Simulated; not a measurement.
# Si: a jump of K, part 2 of 3

How high is the barrier in Si when interstitial K hops to an equivalent place? Supercell of 32 sites with charge +1; relaxed ends, then a climbing-image band.

DFT PBE, scalar-relativistic, plane waves, PAW. The steps go on from the part before.

### 4 The defect cell, relaxed

The supercell's rows are -1 3 -1; -1 -1 -1; -1 -1 3 in vectors of the relaxed cell. Atom 33 is the K that will move.

Contents of input.yaml:

```yaml
crystal:
  lattice:
    - [5.4700937555, -5.4700937555, 5.4700937555]
    - [-5.4700937555, -5.4700937555, -5.4700937555]
    - [5.4700937555, 5.4700937555, -5.4700937555]
  atoms:
    - { symbol: Si, position: [0.5, 0.0, 0.75] }
    - { symbol: Si, position: [0.75, 0.0, 0.5] }
    - { symbol: Si, position: [0.75, 0.75, 0.75] }
    - { symbol: Si, position: [0.0, 0.0, 0.25] }
    - { symbol: Si, position: [0.0, 0.75, 0.5] }
    - { symbol: Si, position: [0.0, 0.5, 0.75] }
    - { symbol: Si, position: [0.25, 0.0, 0.0] }
    - { symbol: Si, position: [0.25, 0.75, 0.25] }
    - { symbol: Si, position: [0.25, 0.5, 0.5] }
    - { symbol: Si, position: [0.25, 0.25, 0.75] }
    - { symbol: Si, position: [0.5, 0.75, 0.0] }
    - { symbol: Si, position: [0.5, 0.5, 0.25] }
    - { symbol: Si, position: [0.5, 0.25, 0.5] }
    - { symbol: Si, position: [0.75, 0.5, 0.0] }
    - { symbol: Si, position: [0.75, 0.25, 0.25] }
    - { symbol: Si, position: [0.0, 0.25, 0.0] }
    - { symbol: Si, position: [0.5, 0.25, 0.75] }
    - { symbol: Si, position: [0.75, 0.25, 0.5] }
    - { symbol: Si, position: [0.75, 0.0, 0.75] }
    - { symbol: Si, position: [0.0, 0.25, 0.25] }
    - { symbol: Si, position: [0.0, 0.0, 0.5] }
    - { symbol: Si, position: [0.0, 0.75, 0.75] }
    - { symbol: Si, position: [0.25, 0.25, 0.0] }
    - { symbol: Si, position: [0.25, 0.0, 0.25] }
    - { symbol: Si, position: [0.25, 0.75, 0.5] }
    - { symbol: Si, position: [0.25, 0.5, 0.75] }
    - { symbol: Si, position: [0.5, 0.0, 0.0] }
    - { symbol: Si, position: [0.5, 0.75, 0.25] }
    - { symbol: Si, position: [0.5, 0.5, 0.5] }
    - { symbol: Si, position: [0.75, 0.75, 0.0] }
    - { symbol: Si, position: [0.75, 0.5, 0.25] }
    - { symbol: Si, position: [0.0, 0.5, 0.0] }
    - { symbol: K, position: [0.0157691123, 0.0031671648, 0.0121219534] }
total_charge: 1
basis:
  ecutwfc: 420
  xc_grid: 2
kpoints:
  mp_grid: { grid: [2, 2, 2], shift: [0.5, 0.5, 0.5] }
hamiltonian:
  xc: pbe
scf:
  occupations: { method: gaussian, width: 0.02 }
output:
  forces: true
  stress: false
  eigenvalues: true
relax:
  adjacent_minimum: "off"
  f_tol: 0.02
  max_steps: 60
```

Started as:

```
$ dft run input.yaml --threads 4 --pin off --max-ram 10240MiB --backend cpu --events-out ev --progress --plain --runs-dir out
```

Output, cut to the lines that bear on the results:

```text
Warning: RAYON_NUM_THREADS=4 ignored (pool sized by the plan → 4); use --threads N
[...]
Pseudopotentials: kind: paw
Pseudopotential: Si, paw, valence charge 4, recommended cutoff 420 eV (normal), Si.paw
Pseudopotential: K, paw, valence charge 9, recommended cutoff 420 eV (normal), K.paw
Functional definition: PBE
[...]
Crystal: 33 atoms, lattice volume = 654.703 Å³
[...]
Fermi energy:    6.296498 eV
[...]
--- Forces (eV/Å), atoms counted from 1 ---
  atom   1  Si    -0.00026602    -0.00025884     0.00007470
  atom   2  Si    -0.00015467    -0.00011641    -0.00006235
  atom   3  Si     0.00009127     0.00081185     0.00115649
  atom   4  Si    -0.00063662     0.00003950     0.00033581
  atom   5  Si     0.00039806     0.00039101     0.00014040
  atom   6  Si    -0.00004548     0.00008038    -0.00053081
  atom   7  Si    -0.00131270     0.00071670    -0.00026376
  atom   8  Si     0.00052215     0.00003311    -0.00021294
[...]
```

### 5 The log goes on: K interstitial, charge +1, atoms relaxed

The log, continued:

```text
  atom  23  Si     0.00140715     0.00004829    -0.00111280
  atom  24  Si     0.00102476    -0.00094301    -0.00021066
  atom  25  Si    -0.00073289    -0.00031830    -0.00067659
  atom  26  Si     0.00080013     0.00027027    -0.00012519
  atom  27  Si     0.00002426    -0.00043912     0.00089269
  atom  28  Si    -0.00065699    -0.00050919    -0.00053596
  atom  29  Si    -0.00098805     0.00006209     0.00005926
  atom  30  Si     0.00029386     0.00041513     0.00073632
  atom  31  Si     0.00075666    -0.00007399     0.00005233
  atom  32  Si    -0.00096870     0.00046107     0.00050014
  atom  33  K     -0.00030101     0.00030925    -0.00095043
  max |Σ_I F_I| component: 9.87e-6 eV/Å
--- Band table (eV) ---
  k-point 0: bands = ["-23.5718", "-7.7495", "-7.7493", "-7.7491", "-4.6567", "-4.6567", "-4.6566", "-4.4442", "-2.9027", "-2.9026", "-2.9025", "-2.8336", "-2.8335", "-2.8207", "-2.8207", "-2.8206", "-2.5384", "-2.3130", "-2.3129", "-2.3128", "-0.0184", "-0.0183", "-0.0183", "0.0112", "0.0112", "0.0113", "0.0985", "0.0985", "0.1540", "0.2445", "0.2446", "0.2447", "2.3476", "2.5127", "2.5128", "2.5129", "2.8166", "2.8166", "2.8167", "2.9005", "2.9006", "2.9006", "2.9116", "2.9117", "3.0683", "3.0683", "3.0683", "3.3046", "4.1020", "4.1020", "4.1377", "4.1378", "4.1378", "4.2074", "4.3186", "4.3187", "4.3188", "4.4653", "4.4653", "4.4653", "5.5211", "5.5213", "5.6338", "5.6339", "5.6339", "5.6462", "5.6462", "5.6463", "7.6551", "7.6552", "7.6553", "7.7095", "7.7095", "7.9258", "7.9259", "7.9260", "7.9757", "7.9759", "7.9760", "8.0443", "8.3093", "8.3093", "8.3094", "8.9880", "9.6929", "9.6930", "9.8370", "9.8371", "9.8371", "9.8451", "9.8452", "9.8453", "10.4325", "10.4325", "10.4326", "10.7774", "10.7775", "10.8367", "10.8367", "10.8368", "10.9100"]
  k-point 1: bands = ["-23.5718", "-7.7494", "-7.7488", "-7.7486", "-5.1449", "-4.2091", "-4.1151", "-4.1150", "-3.9185", "-3.4085", "-3.2190", "-3.1637", "-3.1635", "-2.9694", "-2.4402", "-2.3390", "-2.3389", "-2.0784", "-1.2867", "-1.2407", "-1.1965", "-1.1965", "-0.1641", "-0.1427", "-0.0864", "-0.0863", "0.0421", "0.1317", "0.1318", "0.2795", "0.6665", "2.0437", "2.0848", "2.0999", "2.0999", "2.1763", "2.3226", "2.3227", "2.4300", "3.0616", "3.0949", "3.1029", "3.1029", "3.6940", "3.6940", "3.6945", "3.6972", "3.7723", "3.8117", "3.8140", "3.8140", "3.9491", "3.9493", "4.0666", "4.0666", "4.0825", "4.2755", "4.9353", "4.9733", "5.0001", "5.0001", "5.0082", "5.0328", "5.1183", "5.1184", "5.1790", "5.6220", "5.6221", "6.9468", "7.8676", "8.1110", "8.1112", "8.2514", "8.2824", "8.3951", "8.5118", "8.6941", "8.6941", "8.6976", "8.7478", "8.7479", "8.7909", "8.9415", "9.1682", "9.1683", "9.2106", "9.2843", "9.7055", "9.8796", "9.8797", "10.0212", "10.0462", "10.0463", "10.1338", "10.1722", "10.1723", "10.1860", "10.1921", "10.2695", "10.3112", "10.3113"]
  k-point 2: bands = ["-23.5718", "-7.7495", "-7.7487", "-7.7486", "-5.1449", "-4.2091", "-4.1151", "-4.1149", "-3.9185", "-3.4085", "-3.2192", "-3.1636", "-3.1635", "-2.9693", "-2.4403", "-2.3389", "-2.3388", "-2.0784", "-1.2865", "-1.2408", "-1.1966", "-1.1964", "-0.1641", "-0.1427", "-0.0864", "-0.0863", "0.0422", "0.1317", "0.1317", "0.2794", "0.6665", "2.0436", "2.0848", "2.0998", "2.0999", "2.1763", "2.3227", "2.3227", "2.4301", "3.0616", "3.0949", "3.1029", "3.1029", "3.6939", "3.6940", "3.6946", "3.6971", "3.7724", "3.8118", "3.8139", "3.8140", "3.9492", "3.9492", "4.0666", "4.0666", "4.0825", "4.2754", "4.9352", "4.9733", "5.0001", "5.0001", "5.0082", "5.0329", "5.1181", "5.1183", "5.1791", "5.6220", "5.6221", "6.9468", "7.8676", "8.1110", "8.1112", "8.2513", "8.2824", "8.3951", "8.5118", "8.6939", "8.6942", "8.6976", "8.7479", "8.7480", "8.7908", "8.9416", "9.1682", "9.1683", "9.2106", "9.2843", "9.7055", "9.8796", "9.8796", "10.0212", "10.0461", "10.0463", "10.1337", "10.1723", "10.1723", "10.1860", "10.1921", "10.2693", "10.3113", "10.3113"]
  k-point 3: bands = ["-23.5718", "-7.7493", "-7.7489", "-7.7486", "-5.1449", "-4.2091", "-4.1151", "-4.1150", "-3.9185", "-3.4085", "-3.2190", "-3.1637", "-3.1636", "-2.9694", "-2.4402", "-2.3390", "-2.3389", "-2.0784", "-1.2867", "-1.2407", "-1.1965", "-1.1965", "-0.1641", "-0.1427", "-0.0864", "-0.0863", "0.0421", "0.1317", "0.1318", "0.2795", "0.6665", "2.0437", "2.0847", "2.0999", "2.1000", "2.1763", "2.3226", "2.3227", "2.4300", "3.0616", "3.0949", "3.1029", "3.1029", "3.6939", "3.6940", "3.6945", "3.6972", "3.7723", "3.8117", "3.8139", "3.8140", "3.9491", "3.9493", "4.0666", "4.0666", "4.0824", "4.2755", "4.9353", "4.9733", "5.0001", "5.0001", "5.0082", "5.0328", "5.1183", "5.1184", "5.1790", "5.6220", "5.6221", "6.9468", "7.8675", "8.1111", "8.1111", "8.2514", "8.2824", "8.3951", "8.5118", "8.6941", "8.6941", "8.6976", "8.7478", "8.7479", "8.7909", "8.9415", "9.1682", "9.1683", "9.2106", "9.2843", "9.7055", "9.8796", "9.8797", "10.0212", "10.0462", "10.0463", "10.1338", "10.1722", "10.1723", "10.1860", "10.1922", "10.2695", "10.3111", "10.3113"]
--- Relaxed structure (5 steps of the walk, 5 accepted, 0 SCFs on fresh bases) ---
  F+E_penalty+E_count = -21886.31355744 eV   max|allowed force component| = 1.556e-3 eV/Å
  atoms:
    - { symbol: Si, position: [0.49751472249734674, 9.181666990019932e-5, 0.7466242465641887] }
    - { symbol: Si, position: [0.7467268195154317, 9.188495885173453e-5, 0.49740155987705037] }
    - { symbol: Si, position: [0.7272631655207146, 0.726894176755276, 0.7271572577346799] }
    - { symbol: Si, position: [0.00047126121473611837, 9.648004978532465e-5, 0.27359770801016947] }
    - { symbol: Si, position: [0.0004810799947619626, 0.7463420631261241, 0.49737463194868403] }
    - { symbol: Si, position: [0.00047767663414204076, 0.49712904481845466, 0.7466185385288613] }
    - { symbol: Si, position: [0.27371293130490815, 9.635770903340668e-5, 0.00036471567814500006] }
    - { symbol: Si, position: [0.25424722965246704, 0.7508817887327419, 0.2541315311195488] }
    - { symbol: Si, position: [0.24967697165813785, 0.503055843243352, 0.5033261399758577] }
    - { symbol: Si, position: [0.2542524256079044, 0.2538623772241021, 0.7511372960443933] }
    - { symbol: Si, position: [0.49748388774029434, 0.7463405021393426, 0.00036522607628726445] }
    - { symbol: Si, position: [0.5034373914701094, 0.5030518915149559, 0.249575108285936] }
    - { symbol: Si, position: [0.5034457042113507, 0.24930937192052144, 0.5033305266989443] }
    - { symbol: Si, position: [0.7467179738853723, 0.4971266005316855, 0.00036240798010453434] }
    - { symbol: Si, position: [0.7512467759263132, 0.25386480120982635, 0.2541386205694315] }
    - { symbol: Si, position: [0.0004649452444566715, 0.2733064801010626, 0.0003593559342349728] }
    - { symbol: Si, position: [0.5004975428053056, 0.25009310796161965, 0.7503635877224454] }
    - { symbol: Si, position: [0.7504821642891071, 0.25009908245655055, 0.5003861532039571] }
    - { symbol: Si, position: [0.7414381886017147, 9.633434794374698e-5, 0.7413269267872361] }
    - { symbol: Si, position: [0.0004412480716508455, 0.25912693229572104, 0.2594042564644056] }
    - { symbol: Si, position: [0.0004931730884200625, 0.00010816211275083143, 0.5166649694753883] }
    - { symbol: Si, position: [0.0004758200637470173, 0.7410406889590235, 0.7412885176340541] }
    - { symbol: Si, position: [0.2595185515811221, 0.2591390931950142, 0.0003317534746013442] }
    - { symbol: Si, position: [0.25951853009120457, 8.397917472444337e-5, 0.25941554436417286] }
    - { symbol: Si, position: [0.25048908372023676, 0.7500897596829578, 0.5003716979522465] }
    - { symbol: Si, position: [0.25046565597419, 0.5000978957146253, 0.750352287119414] }
    - { symbol: Si, position: [0.5167671205055738, 0.00010791170938012629, 0.00038669773949245867] }
    - { symbol: Si, position: [0.5004849680424972, 0.7500836007293924, 0.25037185250144217] }
    - { symbol: Si, position: [0.4842060559814027, 0.4838245094532294, 0.48410215225855213] }
    - { symbol: Si, position: [0.7414127250152027, 0.7410548532965271, 0.00037392310870566146] }
    - { symbol: Si, position: [0.7504645865825766, 0.5001002422874579, 0.2503549717172967] }
    - { symbol: Si, position: [0.0004909863749780197, 0.5163862646619871, 0.0003865859562737217] }
    - { symbol: K, position: [0.0005017494326245506, 9.326605608048357e-5, 0.0003752048938002397] }
```

Run time: 53 s. Hardware: 4 threads of AMD EPYC 7R43 (Zen 3), shared host; peak memory 1.6 GiB.

The steps of the relaxation:

```csv
step,energy from step 1 (eV/cell),largest force component (eV/Å)
1,0.0000,2.5572
2,-1.7050,0.8718
3,-1.9170,0.1427
4,-1.9214,0.0016
5,-1.9214,0.0016
```

Step 1 is the start. Step 5 solves the same geometry again.

The largest move, 0.22 Å, is shared by several atoms, Si7 among them.

(Continued in part 3 of 3.)
